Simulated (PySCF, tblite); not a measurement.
# C₄H₉Al₂BrCl₂: geometry, infrared bands and NMR shifts

What infrared bands and NMR shifts should C₄H₉Al₂BrCl₂ (`Br[CH2][Al-]1([CH]2CC2)[Cl+][AlH2-][Cl+]1`) show?

Programs: tblite 0.8.0 and PySCF 2.14.0, with density-fitted response routines of our own. Each step states its level of theory. These are calculated values for one molecule in the gas phase, unless marked as measured. Atoms count from 0, in the outputs and in this text.

## (1) The molecule as given

18 atoms, charge 0, multiplicity 1; geometry from: force field or distance geometry start.

Bonds of the start (Å): Br0–C1 1.91, C1–Al2 1.99, Al2–C3 1.97, C3–C4 1.51, C4–C5 1.52, Al2–Cl6 2.18, Cl6–Al7 2.21, Al7–Cl8 2.22, Cl8–Al2 2.22, C5–C3 1.51, C1–H9 1.10, C1–H10 1.12, C3–H11 1.11, C4–H12 1.10, C4–H13 1.11, C5–H14 1.11, C5–H15 1.11, Al7–H16 1.59, Al7–H17 1.58.

## (2) Relaxing the molecule with GFN2-xTB

Job settings and geometry (Å):

```
{"job": {"kind": "relax", "xc": "GFN2-xTB", "basis": "xTB"}, "charge": 0, "multiplicity": 1}
Br     0.336800     3.738700    -0.611300
C      0.067200     2.172300    -1.672900
Al     0.457300     0.525400    -0.621900
C     -1.217300    -0.379400    -0.098100
C     -1.817300     0.102600     1.202100
C     -1.274300    -1.313200     1.086200
Cl     2.038600     0.626800     0.868200
Al     2.586800    -1.414900     0.235900
Cl     1.775100    -0.853500    -1.748200
H      0.628600     2.173500    -2.624300
H     -1.015700     2.117600    -1.947000
H     -1.932500    -0.632500    -0.901900
H     -2.910400     0.213600     1.216700
H     -1.162100     0.758400     1.805200
H     -2.030800    -2.112000     0.974700
H     -0.377100    -1.508800     1.701000
H      1.709100    -2.488700     1.009700
H      4.129400    -1.719400     0.114300
```

Run with:

```
$ OMP_NUM_THREADS=1 python probes_run.py task.json out
```

One launch serves the whole session: the jobs run in the order shown.

**Question.** This job is followed by: GFN2-xTB harmonic vibrations, gas phase; GIAO PBE0/pcSseg-1 NMR shielding, non-relativistic, gas phase. Predict these results of the whole session: strongest single infrared mode (GFN2-xTB); zero-point energy (GFN2-xTB); ¹³C shifts against TMS (PBE0/pcSseg-1, means over atoms taken as alike); ¹H shifts against TMS (PBE0/pcSseg-1, means over atoms taken as alike); ⁷⁹Br shifts against HBr (PBE0/pcSseg-1); ²⁷Al shifts against AlH4- (PBE0/pcSseg-1); ³⁵Cl shifts against HCl (PBE0/pcSseg-1, means over atoms taken as alike); surface potential, least and greatest.

The runs gave:

| quantity | value |
| --- | --- |
| strongest single infrared mode (GFN2-xTB) | 610 cm⁻¹, 494 km/mol |
| zero-point energy (GFN2-xTB) | 70.9 kcal/mol |
| ¹³C shifts against TMS (PBE0/pcSseg-1, means over atoms taken as alike) | 28.0, 5.4, -0.3 ppm |
| ¹H shifts against TMS (PBE0/pcSseg-1, means over atoms taken as alike) | 4.43, 4.40, 3.06, 0.76, 0.52, -0.41 ppm |
| ⁷⁹Br shifts against HBr (PBE0/pcSseg-1) | -6 ppm |
| ²⁷Al shifts against AlH4- (PBE0/pcSseg-1) | 72.0, 24.3 ppm |
| ³⁵Cl shifts against HCl (PBE0/pcSseg-1, means over atoms taken as alike) | 27 ppm |
| surface potential, least and greatest | -0.52 V and 1.60 V |

The optimisation took 147 steps and gained 0.901 eV; among the close pairs (by a distance rule), Br0–Al2 changed most, from 3.216 to 2.603 Å. All 48 modes are real, so the xTB geometry is a minimum. The strongest single mode, at 610 cm⁻¹, moves mainly H17 and H16. GFN2-xTB is a fitted tight-binding method: band positions and strengths are rough. Its intensities can rank the bands wrongly. C1 stands next to heavy halogen, whose spin-orbit shielding this run leaves out, so the computed shift lies too far downfield, most of all for carbon beside Br or I. At PBE0/pcSseg-1: Shielding is most anisotropic at Br0 (span 559 ppm, paramagnetic term -498 ppm). At PBE0/pcSseg-1, counted by nearest atom on the grid, the HOMO lies on C3 26 %; Br0 21 %, the LUMO on Br0 39 %; C1 32 %. Spin-orbit coupling is left out, which matters for shieldings and couplings at and beside the heavy atoms.

Wall times with 18 atoms in the input: PBE0/pcSseg-1 NMR shielding in PySCF, 97 s, on one thread of Arm Neoverse V1. The times give a sense of scale. The hosts were shared, so the times are rough.
